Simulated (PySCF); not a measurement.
# CH₈SSi₂: NMR shifts at several levels of theory

How much do the NMR shifts of CH₈SSi₂ (`C[SiH2]S[SiH3]`) depend on the level of theory, and what does each level cost?

Computed with PySCF 2.14.0, with density-fitted response routines of our own, on a single molecule in the gas phase. Atoms count from 0, in the outputs and in this text.

### 1 The molecule as given

12 atoms, charge 0, multiplicity 1; geometry from: GFN2-xTB. The atoms were then displaced at random by about 0.01 Å, so the start is not that level's minimum.

Bonds of the start (Å): C0–Si1 1.86, Si1–S2 2.15, S2–Si3 2.19, C0–H4 1.11, C0–H5 1.07, C0–H6 1.09, Si1–H7 1.46, Si1–H8 1.48, Si3–H9 1.46, Si3–H10 1.46, Si3–H11 1.43.

### 2 Optimising the geometry at PBE0-D3(BJ)/def2-SVP

Job settings and geometry (Å):

```
{"job": {"xc": "PBE0", "basis": "def2-SVP", "d3": "d3bj", "grid": 1, "shake": 0.01, "kind": "geom"}, "charge": 0, "multiplicity": 1}
C     -2.385770    -0.204230    -0.085380
Si    -0.700730    -0.095540     0.702300
S      0.684970     0.133480    -0.929350
Si     2.640730     0.230970     0.049750
H     -2.625190     0.717000    -0.665360
H     -2.480920    -1.013310    -0.778040
H     -3.167420    -0.297690     0.666380
H     -0.332050    -1.309980     1.418100
H     -0.547650     1.071490     1.604320
H      2.806720    -1.011960     0.806470
H      2.602400     1.370490     0.965500
H      3.544600     0.381010    -1.043070
```

On the command line:

```sh
> OMP_NUM_THREADS=1 python probes_run.py task.json out
```

The driver reads the jobs from task.json and runs them one after another.

Standard output:

```text
step   0  E = -1019.37491614  max force = 0.040605
step   1  E = -1019.38110055  max force = 0.005753
step   2  E = -1019.38151576  max force = 0.001650
step   3  E = -1019.38154362  max force = 0.000476
step   4  E = -1019.38154520  max force = 0.000165
optimisation converged
```

Wall time 30 s (1 thread of Arm Neoverse N1, shared host); peak memory 0.45 GiB.

Step by step:

```
step  energy from step 0 (eV)  largest force component (eV/Å)
   0                   0.0000                          2.0880
   1                  -0.1683                          0.2958
   2                  -0.1796                          0.0848
   3                  -0.1803                          0.0245
   4                  -0.1804                          0.0085
```

Distances of close pairs at the start and the end, largest changes first:

```
   bond  before (Å)  after (Å)  change (Å)
Si3–H11       1.426      1.490      +0.064
 S2–Si3       2.189      2.147      -0.042
 Si1–H7       1.457      1.496      +0.038
Si3–H10       1.462      1.494      +0.032
  C0–H5       1.069      1.100      +0.031
 Si3–H9       1.465      1.494      +0.030
  C0–H4       1.115      1.100      -0.014
 Si1–H8       1.483      1.496      +0.013
```

The final coordinates are the input of the step that follows.

```
                         at the end point                value
rotational constants (GHz, main isotopes)  8.667, 1.572, 1.386
                        dipole moment (D)                 1.18
```

### 3 Nuclear shieldings: PBE0/pcSseg-2

Job settings and geometry (Å):

```
{"job": {"kind": "nmr", "xc": "PBE0", "basis": "pcSseg-2", "pop": false}, "charge": 0, "multiplicity": 1}
C     -2.192866     0.381343     0.316449
Si    -0.445079     0.447713     0.975567
S      0.862708     0.707044    -0.722092
Si     2.740770     0.864267     0.307396
H     -2.443572     1.318077    -0.203469
H     -2.309828    -0.451991    -0.392242
H     -2.906919     0.239006     1.142479
H     -0.085433    -0.809970     1.700484
H     -0.264378     1.589703     1.924706
H      3.022181    -0.366854     1.105873
H      2.753315     2.039816     1.229356
H      3.783202     1.034099    -0.743633
```

With the program's defaults for keys left out, this is: GIAO PBE0/pcSseg-2 NMR shielding, non-relativistic, gas phase.

Standard output:

```text
coarse grid: 10920 points
cycle   1  E = -1019.7315607133  dE = -8.556e-02  |g| = 3.762e-01  |ddm| = 2.443e+00
cycle   2  E = -1019.7201371219  dE =  1.142e-02  |g| = 4.174e-01  |ddm| = 6.299e-01
cycle   3  E = -1019.7656928431  dE = -4.556e-02  |g| = 4.006e-02  |ddm| = 3.813e-01
cycle   4  E = -1019.7660373516  dE = -3.445e-04  |g| = 1.106e-02  |ddm| = 4.876e-02
cycle   5  E = -1019.7660655143  dE = -2.816e-05  |g| = 3.952e-03  |ddm| = 1.484e-02
cycle   6  E = -1019.7660694556  dE = -3.941e-06  |g| = 8.765e-04  |ddm| = 4.124e-03
final grid: 89784 points
cycle   7  E = -1019.7789055215  dE = -4.769e-05  |g| = 6.736e-03  |ddm| = 2.100e-02
cycle   8  E = -1019.7789008664  dE =  4.655e-06  |g| = 7.726e-03  |ddm| = 1.074e-02
cycle   9  E = -1019.7789156426  dE = -1.478e-05  |g| = 3.957e-04  |ddm| = 6.217e-03
cycle  10  E = -1019.7789156805  dE = -3.794e-08  |g| = 1.328e-04  |ddm| = 5.142e-04
cycle  11  E = -1019.7789156850  dE = -4.517e-09  |g| = 4.788e-05  |ddm| = 1.771e-04
cycle  12  E = -1019.7789156856  dE = -5.680e-10  |g| = 4.441e-06  |ddm| = 4.647e-05
converged SCF energy = -1019.7789156856

GIAO shielding tensors (ppm)
atom      isotropic    diamagn.    paramagn.     s11        s22        s33       span
  0 C      187.364     246.076     -58.712    180.722    185.751    195.618     14.896
  1 Si     361.910     879.789    -517.879    321.064    350.104    414.563     93.499
  2 S      806.685    1060.285    -253.600    778.045    783.115    858.894     80.849
  3 Si     396.018     878.235    -482.217    352.747    380.008    455.298    102.550
  4 H       30.661      29.680       0.981     26.251     28.844     36.888     10.638
  5 H       30.665      30.799      -0.134     26.241     28.873     36.881     10.641
  6 H       30.850      28.556       2.294     26.354     27.379     38.818     12.464
  7 H       26.413      30.445      -4.033     22.731     25.100     31.406      8.675
  8 H       26.426      29.748      -3.322     22.771     25.225     31.282      8.510
  9 H       26.614      28.736      -2.122     23.060     24.603     32.181      9.121
 10 H       26.616      28.158      -1.543     23.056     24.624     32.167      9.112
 11 H       26.502      28.048      -1.546     22.947     24.199     32.361      9.414
```

Run time: 48 s. Hardware: 1 thread of Arm Neoverse N1, shared host; peak memory 1.1 GiB.

The references, computed at this level on geometries of the same kind, shield at (ppm): ¹H TMS 31.25, ¹³C TMS 184.1, ²⁹Si TMS 341.3, ³³S CS2 503. Their shielding less the atom's gives the shift. The references are single molecules in the gas phase. Atoms listed in one row are averaged.

```
       atoms                               environment  σ (ppm)  δ (ppm)
          C0                methyl carbon bonded to Si    187.4     -3.2
      H7, H8      hydrogen on a silicon bonded to C, S    26.42     4.83
H9, H10, H11         hydrogen on a silicon bonded to S    26.58     4.67
  H4, H5, H6  hydrogen on a methyl carbon bonded to Si    30.73     0.52
         Si1               silicon bonded to C, S, 2 H    361.9    -20.6
         Si3                  silicon bonded to S, 3 H    396.0    -54.7
          S2                     sulfur bonded to 2 Si      807     -304
```

### 4 Shielding tensors: mPW1PW91/pcSseg-2

The job, as its differences from that of step 3:

```diff
@@ -1,2 +1,2 @@
-{"job": {"kind": "nmr", "xc": "PBE0", "basis": "pcSseg-2", "pop": false}, "charge": 0, "multiplicity": 1}
+{"job": {"kind": "nmr", "xc": "mPW1PW91", "basis": "pcSseg-2", "pop": false}, "charge": 0, "multiplicity": 1}
 C     -2.192866     0.381343     0.316449
```

Method: GIAO mPW1PW91/pcSseg-2 NMR shielding, non-relativistic, gas phase.

Standard output:

```text
coarse grid: 10920 points
cycle   1  E = -1020.2073562034  dE = -8.730e-02  |g| = 3.779e-01  |ddm| = 2.439e+00
cycle   2  E = -1020.1958599609  dE =  1.150e-02  |g| = 4.219e-01  |ddm| = 6.436e-01
cycle   3  E = -1020.2424836107  dE = -4.662e-02  |g| = 3.818e-02  |ddm| = 3.878e-01
cycle   4  E = -1020.2427980601  dE = -3.144e-04  |g| = 1.160e-02  |ddm| = 4.886e-02
cycle   5  E = -1020.2428297927  dE = -3.173e-05  |g| = 3.938e-03  |ddm| = 1.537e-02
cycle   6  E = -1020.2428336942  dE = -3.901e-06  |g| = 8.947e-04  |ddm| = 4.081e-03
final grid: 89784 points
cycle   7  E = -1020.2539060746  dE = -4.110e-05  |g| = 5.181e-03  |ddm| = 2.102e-02
cycle   8  E = -1020.2539034763  dE =  2.598e-06  |g| = 5.913e-03  |ddm| = 7.948e-03
cycle   9  E = -1020.2539120804  dE = -8.604e-06  |g| = 2.892e-04  |ddm| = 4.502e-03
cycle  10  E = -1020.2539121003  dE = -1.994e-08  |g| = 1.217e-04  |ddm| = 3.941e-04
cycle  11  E = -1020.2539121042  dE = -3.927e-09  |g| = 3.966e-05  |ddm| = 1.556e-04
cycle  12  E = -1020.2539121046  dE = -3.934e-10  |g| = 3.629e-06  |ddm| = 3.816e-05
converged SCF energy = -1020.2539121046

GIAO shielding tensors (ppm)
atom      isotropic    diamagn.    paramagn.     s11        s22        s33       span
  0 C      186.619     246.157     -59.537    180.169    184.944    194.744     14.575
  1 Si     360.419     879.948    -519.528    319.932    348.674    412.652     92.721
  2 S      804.195    1060.563    -256.368    775.293    780.329    856.965     81.672
  3 Si     394.174     878.357    -484.183    351.183    378.343    452.996    101.813
  4 H       30.711      29.669       1.043     26.322     28.913     36.898     10.576
  5 H       30.715      30.807      -0.092     26.312     28.942     36.891     10.578
  6 H       30.900      28.527       2.373     26.440     27.448     38.812     12.372
  7 H       26.491      30.554      -4.063     22.812     25.188     31.473      8.661
  8 H       26.504      29.837      -3.333     22.849     25.313     31.350      8.500
  9 H       26.688      28.830      -2.142     23.145     24.686     32.234      9.089
 10 H       26.689      28.232      -1.542     23.141     24.706     32.221      9.080
 11 H       26.584      28.106      -1.522     23.042     24.286     32.424      9.382
```

It took 48 s on 1 thread of Arm Neoverse N1, shared host; peak memory 1.1 GiB.

In short: δ C0 -3.1, Si1 -20.4, Si3 -54.2, S2 -305, H7 4.80, H9 4.64 ppm (means over like atoms).

### 5 Shielding tensors: WP04/pcSseg-2

The job, as its differences from that of step 4:

```diff
@@ -1,2 +1,2 @@
-{"job": {"kind": "nmr", "xc": "mPW1PW91", "basis": "pcSseg-2", "pop": false}, "charge": 0, "multiplicity": 1}
+{"job": {"kind": "nmr", "xc": "WP04", "basis": "pcSseg-2", "pop": false}, "charge": 0, "multiplicity": 1}
 C     -2.192866     0.381343     0.316449
```

Method: GIAO WP04/pcSseg-2 NMR shielding, non-relativistic, gas phase.

Standard output:

```text
coarse grid: 10920 points
cycle   1  E = -1031.7840567208  dE = -1.198e-01  |g| = 6.089e-01  |ddm| = 2.463e+00
cycle   2  E = -1031.7206481771  dE =  6.341e-02  |g| = 7.466e-01  |ddm| = 1.074e+00
cycle   3  E = -1031.8682984733  dE = -1.477e-01  |g| = 8.105e-02  |ddm| = 6.993e-01
cycle   4  E = -1031.8699838867  dE = -1.685e-03  |g| = 2.684e-02  |ddm| = 1.091e-01
cycle   5  E = -1031.8701718486  dE = -1.880e-04  |g| = 8.665e-03  |ddm| = 3.379e-02
cycle   6  E = -1031.8701889955  dE = -1.715e-05  |g| = 1.808e-03  |ddm| = 7.609e-03
cycle   7  E = -1031.8701896788  dE = -6.834e-07  |g| = 4.965e-04  |ddm| = 1.737e-03
final grid: 89784 points
cycle   8  E = -1031.8852010594  dE = -6.254e-05  |g| = 5.271e-03  |ddm| = 2.391e-02
cycle   9  E = -1031.8851965592  dE =  4.500e-06  |g| = 6.533e-03  |ddm| = 7.255e-03
cycle  10  E = -1031.8852071644  dE = -1.061e-05  |g| = 5.305e-04  |ddm| = 4.330e-03
cycle  11  E = -1031.8852072239  dE = -5.946e-08  |g| = 2.118e-04  |ddm| = 6.454e-04
cycle  12  E = -1031.8852072348  dE = -1.089e-08  |g| = 6.222e-05  |ddm| = 2.530e-04
cycle  13  E = -1031.8852072357  dE = -8.677e-10  |g| = 9.957e-06  |ddm| = 5.896e-05
converged SCF energy = -1031.8852072357

GIAO shielding tensors (ppm)
atom      isotropic    diamagn.    paramagn.     s11        s22        s33       span
  0 C      174.126     245.313     -71.187    168.693    172.513    181.173     12.480
  1 Si     346.097     882.317    -536.221    308.389    334.268    395.634     87.244
  2 S      759.037    1065.069    -306.032    719.683    728.715    828.712    109.029
  3 Si     375.668     880.323    -504.656    335.366    361.121    430.517     95.151
  4 H       31.075      30.123       0.952     27.050     29.502     36.674      9.624
  5 H       31.078      31.540      -0.462     27.040     29.527     36.666      9.626
  6 H       31.228      28.782       2.446     27.233     28.034     38.418     11.186
  7 H       27.391      31.789      -4.398     23.819     26.126     32.228      8.409
  8 H       27.406      30.728      -3.322     23.851     26.243     32.123      8.272
  9 H       27.561      29.849      -2.288     24.177     25.639     32.867      8.689
 10 H       27.562      28.961      -1.399     24.178     25.654     32.854      8.677
 11 H       27.531      28.634      -1.103     24.171     25.285     33.137      8.966
```

Wall time 49 s (1 thread of Arm Neoverse N1, shared host); peak memory 1.1 GiB.

In short: δ C0 -2.0, Si1 -18.1, Si3 -47.7, S2 -290, H7 4.21, H9 4.06 ppm (means over like atoms).

### 6 Shielding tensors: B97-2/pcSseg-2

The job, as its differences from that of step 5:

```diff
@@ -1,2 +1,2 @@
-{"job": {"kind": "nmr", "xc": "WP04", "basis": "pcSseg-2", "pop": false}, "charge": 0, "multiplicity": 1}
+{"job": {"kind": "nmr", "xc": "B97-2", "basis": "pcSseg-2", "pop": false}, "charge": 0, "multiplicity": 1}
 C     -2.192866     0.381343     0.316449
```

Level: GIAO B97-2/pcSseg-2 NMR shielding, non-relativistic, gas phase.

Standard output:

```text
coarse grid: 10920 points
cycle   1  E = -1020.2109784415  dE = -9.376e-02  |g| = 3.781e-01  |ddm| = 2.450e+00
cycle   2  E = -1020.1959550440  dE =  1.502e-02  |g| = 4.407e-01  |ddm| = 6.801e-01
cycle   3  E = -1020.2479452710  dE = -5.199e-02  |g| = 3.603e-02  |ddm| = 4.119e-01
cycle   4  E = -1020.2482487472  dE = -3.035e-04  |g| = 1.396e-02  |ddm| = 5.342e-02
cycle   5  E = -1020.2482992757  dE = -5.053e-05  |g| = 3.840e-03  |ddm| = 1.781e-02
cycle   6  E = -1020.2483028822  dE = -3.607e-06  |g| = 9.911e-04  |ddm| = 3.988e-03
final grid: 89784 points
cycle   7  E = -1020.2588272227  dE = -6.161e-05  |g| = 5.098e-03  |ddm| = 2.319e-02
cycle   8  E = -1020.2588273039  dE = -8.123e-08  |g| = 3.149e-03  |ddm| = 3.839e-03
cycle   9  E = -1020.2588290840  dE = -1.780e-06  |g| = 1.200e-03  |ddm| = 2.593e-03
cycle  10  E = -1020.2588294398  dE = -3.558e-07  |g| = 8.320e-05  |ddm| = 7.756e-04
cycle  11  E = -1020.2588294406  dE = -8.135e-10  |g| = 4.627e-05  |ddm| = 1.061e-04
cycle  12  E = -1020.2588294412  dE = -5.998e-10  |g| = 6.455e-06  |ddm| = 5.209e-05
converged SCF energy = -1020.2588294412

GIAO shielding tensors (ppm)
atom      isotropic    diamagn.    paramagn.     s11        s22        s33       span
  0 C      186.317     246.053     -59.735    180.083    184.648    194.221     14.139
  1 Si     367.822     880.171    -512.349    328.078    356.301    419.086     91.008
  2 S      804.068    1061.042    -256.974    774.422    779.542    858.239     83.818
  3 Si     400.867     878.426    -477.559    358.950    385.352    458.300     99.350
  4 H       30.780      29.715       1.065     26.446     29.016     36.879     10.433
  5 H       30.784      30.947      -0.163     26.436     29.044     36.872     10.436
  6 H       30.961      28.479       2.483     26.563     27.547     38.774     12.212
  7 H       26.610      30.777      -4.167     22.955     25.306     31.568      8.613
  8 H       26.623      30.005      -3.382     22.994     25.429     31.447      8.453
  9 H       26.802      28.994      -2.191     23.283     24.808     32.316      9.032
 10 H       26.803      28.359      -1.556     23.279     24.828     32.302      9.023
 11 H       26.709      28.207      -1.498     23.190     24.421     32.516      9.326
```

It took 49 s on 1 thread of Arm Neoverse N1, shared host; peak memory 1.1 GiB.

This run: δ C0 -2.9, Si1 -20.2, Si3 -53.3, S2 -297, H7 4.74, H9 4.59 ppm (means over like atoms).

### 7 NMR shieldings: BHandHLYP/pcSseg-2

The job, as its differences from that of step 6:

```diff
@@ -1,2 +1,2 @@
-{"job": {"kind": "nmr", "xc": "B97-2", "basis": "pcSseg-2", "pop": false}, "charge": 0, "multiplicity": 1}
+{"job": {"kind": "nmr", "xc": "BHandHLYP", "basis": "pcSseg-2", "pop": false}, "charge": 0, "multiplicity": 1}
 C     -2.192866     0.381343     0.316449
```

Level: GIAO BHandHLYP/pcSseg-2 NMR shielding, non-relativistic, gas phase.

Standard output:

```text
coarse grid: 10920 points
cycle   1  E = -1020.1452675915  dE = -8.455e-02  |g| = 3.402e-01  |ddm| = 2.399e+00
cycle   2  E = -1020.1602849665  dE = -1.502e-02  |g| = 2.663e-01  |ddm| = 5.279e-01
cycle   3  E = -1020.1782285876  dE = -1.794e-02  |g| = 3.367e-02  |ddm| = 2.718e-01
cycle   4  E = -1020.1785247922  dE = -2.962e-04  |g| = 7.348e-03  |ddm| = 3.889e-02
cycle   5  E = -1020.1785356160  dE = -1.082e-05  |g| = 2.052e-03  |ddm| = 7.837e-03
cycle   6  E = -1020.1785367466  dE = -1.131e-06  |g| = 5.561e-04  |ddm| = 2.441e-03
final grid: 89784 points
cycle   7  E = -1020.1863647037  dE = -1.466e-05  |g| = 1.799e-03  |ddm| = 1.034e-02
cycle   8  E = -1020.1863649662  dE = -2.625e-07  |g| = 1.363e-03  |ddm| = 1.929e-03
cycle   9  E = -1020.1863654025  dE = -4.363e-07  |g| = 1.364e-04  |ddm| = 8.283e-04
cycle  10  E = -1020.1863654069  dE = -4.346e-09  |g| = 5.224e-05  |ddm| = 1.422e-04
cycle  11  E = -1020.1863654075  dE = -5.809e-10  |g| = 9.991e-06  |ddm| = 4.962e-05
converged SCF energy = -1020.1863654075

GIAO shielding tensors (ppm)
atom      isotropic    diamagn.    paramagn.     s11        s22        s33       span
  0 C      187.226     244.067     -56.841    181.284    185.372    195.023     13.739
  1 Si     366.356     878.241    -511.885    327.804    354.950    416.313     88.509
  2 S      808.151    1060.454    -252.303    775.583    781.435    867.434     91.850
  3 Si     399.182     876.821    -477.639    359.744    384.094    453.707     93.963
  4 H       30.884      29.999       0.886     26.504     29.079     37.070     10.566
  5 H       30.886      31.077      -0.191     26.490     29.107     37.060     10.570
  6 H       31.061      28.924       2.138     26.651     27.581     38.952     12.300
  7 H       26.856      30.528      -3.672     23.154     25.550     31.865      8.712
  8 H       26.872      29.823      -2.951     23.191     25.675     31.750      8.559
  9 H       27.019      28.878      -1.860     23.456     25.067     32.533      9.078
 10 H       27.018      28.295      -1.276     23.453     25.082     32.520      9.067
 11 H       26.915      28.162      -1.248     23.346     24.620     32.778      9.432
```

It took 47 s on 1 thread of Arm Neoverse N1, shared host; peak memory 1.1 GiB.

In short: δ C0 -3.0, Si1 -20.6, Si3 -53.4, S2 -308, H7 4.58, H9 4.47 ppm (means over like atoms).

### 8 Nuclear shieldings: CAM-B3LYP/pcSseg-2

The job, as its differences from that of step 7:

```diff
@@ -1,2 +1,2 @@
-{"job": {"kind": "nmr", "xc": "BHandHLYP", "basis": "pcSseg-2", "pop": false}, "charge": 0, "multiplicity": 1}
+{"job": {"kind": "nmr", "xc": "CAM-B3LYP", "basis": "pcSseg-2", "pop": false}, "charge": 0, "multiplicity": 1}
 C     -2.192866     0.381343     0.316449
```

Level: GIAO CAM-B3LYP/pcSseg-2 NMR shielding, non-relativistic, gas phase.

Standard output:

```text
coarse grid: 10920 points
cycle   1  E = -1020.1670415098  dE = -9.052e-02  |g| = 3.681e-01  |ddm| = 2.407e+00
cycle   2  E = -1020.1787848347  dE = -1.174e-02  |g| = 3.219e-01  |ddm| = 5.697e-01
cycle   3  E = -1020.2032978967  dE = -2.451e-02  |g| = 2.886e-02  |ddm| = 2.892e-01
cycle   4  E = -1020.2034884485  dE = -1.906e-04  |g| = 7.887e-03  |ddm| = 3.423e-02
cycle   5  E = -1020.2035016833  dE = -1.323e-05  |g| = 2.756e-03  |ddm| = 9.350e-03
cycle   6  E = -1020.2035035818  dE = -1.899e-06  |g| = 6.059e-04  |ddm| = 2.916e-03
final grid: 89784 points
cycle   7  E = -1020.2150573315  dE = -2.436e-05  |g| = 2.243e-03  |ddm| = 1.130e-02
cycle   8  E = -1020.2150575997  dE = -2.682e-07  |g| = 1.774e-03  |ddm| = 2.258e-03
cycle   9  E = -1020.2150583102  dE = -7.105e-07  |g| = 2.063e-04  |ddm| = 1.041e-03
cycle  10  E = -1020.2150583197  dE = -9.480e-09  |g| = 7.153e-05  |ddm| = 1.855e-04
cycle  11  E = -1020.2150583207  dE = -9.463e-10  |g| = 1.141e-05  |ddm| = 6.190e-05
converged SCF energy = -1020.2150583207

GIAO shielding tensors (ppm)
atom      isotropic    diamagn.    paramagn.     s11        s22        s33       span
  0 C      185.958     243.749     -57.790    179.298    184.385    194.193     14.894
  1 Si     350.220     878.794    -528.574    308.551    337.771    404.337     95.786
  2 S      796.075    1060.356    -264.281    763.410    768.972    855.843     92.433
  3 Si     385.304     877.537    -492.233    342.515    368.499    444.900    102.385
  4 H       30.773      29.965       0.808     26.450     29.002     36.867     10.417
  5 H       30.775      30.890      -0.115     26.436     29.032     36.858     10.422
  6 H       30.958      29.066       1.892     26.578     27.524     38.772     12.194
  7 H       26.620      30.238      -3.618     22.977     25.339     31.543      8.566
  8 H       26.636      29.607      -2.972     23.018     25.464     31.425      8.407
  9 H       26.804      28.665      -1.861     23.275     24.852     32.284      9.009
 10 H       26.804      28.129      -1.325     23.273     24.870     32.270      8.997
 11 H       26.690      28.021      -1.331     23.160     24.422     32.489      9.330
```

It took 68 s on 1 thread of Arm Neoverse N1, shared host; peak memory 1.3 GiB.

In short: δ C0 -3.4, Si1 -21.3, Si3 -56.3, S2 -301, H7 4.71, H9 4.57 ppm (means over like atoms).

[end of part 1 of 2]
